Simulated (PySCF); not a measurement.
# C5H5ClF2: runs on many settings, part 2 of 2

PySCF 2.14.0. Atoms count from 0. The steps go on from the part before.

## 5. Indirect couplings: revPBE/pcSseg-0 in dichloromethane

The job: settings as JSON, then the geometry in Å.

```
{"job": {"kind": "j", "xc": "revPBE", "basis": "pcSseg-0", "solvent": "dichloromethane", "scf": {"level_shift": 0.3}}, "charge": 0, "multiplicity": 1}
C      2.386820    -0.719999     0.525462
C      1.481184     0.060594     0.501835
C      0.375362     0.993626     0.441794
C     -0.676501     0.542081    -0.570714
F     -1.696798     1.443898    -0.592489
F     -0.158539     0.580466    -1.835772
C     -1.227935    -0.865902    -0.352624
Cl    -1.827570    -1.071196     1.304577
H      3.191760    -1.391104     0.562301
H     -0.104473     1.075471     1.419931
H      0.737519     1.980127     0.139164
H     -0.428506    -1.587856    -0.520603
H     -2.056713    -1.039720    -1.040590
```

Level: revPBE/pcSseg-0 indirect spin-spin coupling, non-relativistic, IEF-PCM dichloromethane.

The program printed:

```text
final grid: 117856 points
cycle   1  E = -851.5822715725  dE =  9.312e-01  |g| = 8.607e-01  |ddm| = 3.755e+00
cycle   2  E = -851.5756341707  dE =  6.637e-03  |g| = 1.047e+00  |ddm| = 2.142e+00
cycle   3  E = -851.7376579781  dE = -1.620e-01  |g| = 2.961e-01  |ddm| = 5.743e-01
cycle   4  E = -851.7561370290  dE = -1.848e-02  |g| = 8.225e-02  |ddm| = 2.709e-01
cycle   5  E = -851.7574962077  dE = -1.359e-03  |g| = 1.887e-02  |ddm| = 1.029e-01
cycle   6  E = -851.7575918217  dE = -9.561e-05  |g| = 7.046e-03  |ddm| = 3.282e-02
cycle   7  E = -851.7576040782  dE = -1.226e-05  |g| = 1.903e-03  |ddm| = 9.758e-03
cycle   8  E = -851.7576051675  dE = -1.089e-06  |g| = 5.707e-04  |ddm| = 3.624e-03
cycle   9  E = -851.7576052885  dE = -1.210e-07  |g| = 1.555e-04  |ddm| = 1.352e-03
cycle  10  E = -851.7576053006  dE = -1.205e-08  |g| = 8.284e-05  |ddm| = 4.462e-04
cycle  11  E = -851.7576053033  dE = -2.752e-09  |g| = 3.595e-05  |ddm| = 1.804e-04
cycle  12  E = -851.7576053039  dE = -5.982e-10  |g| = 1.357e-05  |ddm| = 7.968e-05
level shift removed, Fock matrix diagonalised once more
converged SCF energy = -851.7576053039

Indirect spin-spin couplings (Hz)
  i      j    bonds     total        FC       PSO       DSO        SD
  0 C    1 C    1    346.029   340.443     5.450     0.135         -
  0 C    2 C    2     11.985    12.443    -0.344    -0.113         -
  0 C    3 C    3      7.004     7.055    -0.035    -0.015         -
  0 C    4 F    4      2.593     3.510    -0.555    -0.298    -0.064
  0 C    5 F    4      0.528     0.395     0.188    -0.073     0.017
  0 C    8 H    1    250.835   250.686    -0.465     0.614         -
  0 C    9 H    3      6.656     6.626     0.393    -0.362         -
  0 C   10 H    3      6.353     6.353     0.377    -0.376         -
  0 C   12 H    5     -0.220    -0.040     0.071    -0.250         -
  1 C    2 C    1    125.228   126.448    -1.502     0.282         -
  1 C    3 C    2     -7.657    -7.702    -0.077     0.122         -
  1 C    4 F    3     25.048    24.844     0.298    -0.229     0.134
  1 C    5 F    3     -1.177    -1.632     0.137     0.165     0.152
  1 C    6 C    3      1.282     1.243    -0.034     0.072         -
  1 C    8 H    2     32.441    29.553     4.014    -1.126         -
  1 C    9 H    2    -15.950   -15.984    -0.026     0.061         -
  1 C   10 H    2    -15.671   -15.681    -0.025     0.035         -
  1 C   11 H    4      0.481     0.139    -0.125     0.467         -
  1 C   12 H    4      0.205     0.306     0.149    -0.250         -
  2 C    3 C    1     88.526    89.311    -1.176     0.391         -
  2 C    4 F    2     63.579    66.087    -3.485     0.163     0.813
  2 C    5 F    2     50.261    51.528    -2.642     0.137     1.238
  2 C    6 C    2      8.177     8.217    -0.099     0.060         -
  2 C    8 H    3      3.628     3.853     0.199    -0.424         -
  2 C    9 H    1    137.900   135.487     1.187     1.226         -
  2 C   10 H    1    141.670   139.268     1.216     1.186         -
  2 C   11 H    3      0.461     0.330     0.030     0.101         -
  2 C   12 H    3      2.942     3.118     0.203    -0.380         -
  3 C    4 F    1   -460.198  -457.133   -16.696     1.462    12.170
  3 C    5 F    1   -451.448  -452.019   -13.865     1.448    12.987
  3 C    6 C    1     93.227    93.952    -1.127     0.402         -
  3 C    8 H    4     -2.513    -2.378     0.035    -0.170         -
  3 C    9 H    2     -7.051    -7.413    -0.017     0.379         -
  3 C   10 H    2    -10.636   -10.873    -0.065     0.301         -
  3 C   11 H    2     -3.562    -3.867    -0.070     0.374         -
  3 C   12 H    2     -7.933    -8.171    -0.067     0.305         -
  4 F    5 F    2    486.426   212.506   163.824     0.188   109.908
  4 F    6 C    2     60.885    59.623    -0.787     0.178     1.871
  4 F    8 H    5     -0.738     0.085     0.205    -1.067     0.039
  4 F    9 H    3      1.836     0.775     0.987     0.534    -0.460
  4 F   10 H    3      4.942     5.118    -0.049     0.370    -0.497
  4 F   11 H    3     25.487    26.903     0.393    -1.717    -0.092
  4 F   12 H    3     10.283     9.772     0.339     0.620    -0.449
  5 F    6 C    2     70.277    75.086    -4.233     0.215    -0.791
  5 F    8 H    5     -0.439    -0.175     0.300    -0.585     0.022
  5 F    9 H    3     26.466    28.345    -0.091    -1.731    -0.057
  5 F   10 H    3      9.538     9.503     0.053     0.429    -0.447
  5 F   11 H    3      2.356     1.802     0.569     0.648    -0.662
  5 F   12 H    3      3.109     3.344    -0.015     0.335    -0.554
  6 C    9 H    3      0.559     0.437     0.005     0.117         -
  6 C   10 H    3      3.465     3.622     0.208    -0.365         -
  6 C   11 H    1    156.181   154.515     0.410     1.256         -
  6 C   12 H    1    161.984   160.351     0.392     1.241         -
  8 H    9 H    4     -3.163    -2.295     0.512    -1.380         -
  8 H   10 H    4     -3.140    -2.236     0.511    -1.415         -
  8 H   12 H    6     -0.563     0.012     0.343    -0.918         -
  9 H   10 H    2    -14.572   -14.160     1.004    -1.416         -
  9 H   11 H    4     -0.209     0.070     0.333    -0.611         -
  9 H   12 H    4     -1.074    -0.239     0.635    -1.470         -
 10 H   11 H    4     -0.890    -0.178     0.715    -1.426         -
 11 H   12 H    2    -11.929   -11.484     0.950    -1.394         -
```

Run time: 9.5 s. Hardware: 1 thread of Arm Neoverse V1, shared host; peak memory 0.61 GiB.

This basis has no tight s functions, so the Fermi-contact terms are rough.

A choice of the couplings up to four bonds, sorted by the number of bonds, with means over like pairs; isotopes 13C, 19F, 1H:

| pair | bonds | J (Hz) | Fermi contact (Hz) | dihedral (°) |
| --- | --- | --- | --- | --- |
| C3–F4 | 1 | -455.8 | -454.6 | – |
| C0–C1 | 1 | 346.0 | 340.4 | – |
| C0–H8 | 1 | 250.8 | 250.7 | – |
| C6–H11 | 1 | 159.1 | 157.4 | – |
| C2–H9 | 1 | 139.8 | 137.4 | – |
| C1–C2 | 1 | 125.2 | 126.4 | – |
| C3–C6 | 1 | 93.2 | 94.0 | – |
| C2–C3 | 1 | 88.5 | 89.3 | – |
| F4–F5 | 2 | 486.4 | 212.5 | – |
| F4–C6 | 2 | 65.6 | 67.4 | – |
| C2–F4 | 2 | 56.9 | 58.8 | – |
| C1–H8 | 2 | 32.4 | 29.6 | – |
| C1–H9 | 2 | -15.8 | -15.8 | – |
| H9–H10 | 2 | -14.6 | -14.2 | – |
| C0–C2 | 2 | 12.0 | 12.4 | – |
| H11–H12 | 2 | -11.9 | -11.5 | – |
| C3–H9 | 2 | -8.8 | -9.1 | – |
| F4–H10 | 3 | 15.7 | 16.7 | – |
| F4–H11 | 3 | 14.3 | 15.1 | – |
| C1–F4 | 3 | 11.9 | 11.6 | – |
| C0–C3 | 3 | 7.0 | 7.1 | – |
| C0–H9 | 3 | 6.5 | 6.5 | – |
| F4–H12 | 3 | 6.3 | 5.8 | 49 |
| F4–H9 | 3 | 5.7 | 5.1 | 59 |
| C2–H8 | 3 | 3.6 | 3.9 | – |
| C6–H9 | 3 | 2.0 | 2.0 | – |
| H8–H9 | 4 | -3.2 | -2.3 | – |
| C3–H8 | 4 | -2.5 | -2.4 | – |
| C0–F4 | 4 | 1.6 | 2.0 | – |

Where two rows join the same classes of atoms, they are the two kinds of pair (J and J′ of an AA′XX′ pattern), each a mean over its own pairs alone.

The spin-dipole term was solved for some atoms only; pairs without it lack that part.

The response was solved for the nuclei of C, F, H alone, so couplings that need other nuclei can be missing.

Quadrupole couplings from the field gradients of the same density:

| atom | isotope | eQq/h (MHz) | η |
| --- | --- | --- | --- |
| Cl7 | 35Cl | -78.7 | 0.06 |

## 6. What came out

The summary covers parts 1 to 2.

```
                                       quantity                                            value
                  lowest singlet (OPBE/IGLO-II)                      6.40 eV (194 nm), f = 0.001
       brightest single state of those computed                     state 11, 7.61 eV, f = 0.011
          surface potential, least and greatest                               -0.64 V and 1.46 V
largest coupling of the table (revPBE/pcSseg-0)                          2J(F,F) F4–F5, 486.4 Hz
                  property runs in this session  4, of which 0 failed and 2 gave unsound results
```

What this shows: Single values in the summary come from the first run of each kind that ended normally (OPBE/IGLO-II; revPBE/pcSseg-0), which need not be the best level. The lowest singlet, at 6.40 eV, is HOMO−1→LUMO 0.51, HOMO→LUMO 0.47 and is dark; of the 12 states computed, the strongest absorption comes from state 11 at 7.61 eV. States above −ε(HOMO) lie where TDDFT describes them poorly and they hang on the basis; the brightest is among them. The basis of OPBE/IGLO-II has no diffuse functions, so Rydberg states are missing and the high states are unreliable. At OPBE/IGLO-II, counted by nearest atom on the grid, the HOMO lies on C0, C1 about 35 % each; Cl7 8 %, the LUMO on Cl7 35 %; C6 23 %. In the run at revPBE/pcSseg-0, the largest coupling of the table is F4–F5, 486.4 Hz, of which the Fermi-contact term gives 212.5 Hz. Couplings across rotatable bonds belong to this one conformer; where others are populated, the observed values are averages. Density functionals describe couplings to fluorine poorly, F–F couplings above all, so those rows are rough. Couplings from bases without tight functions are rough.
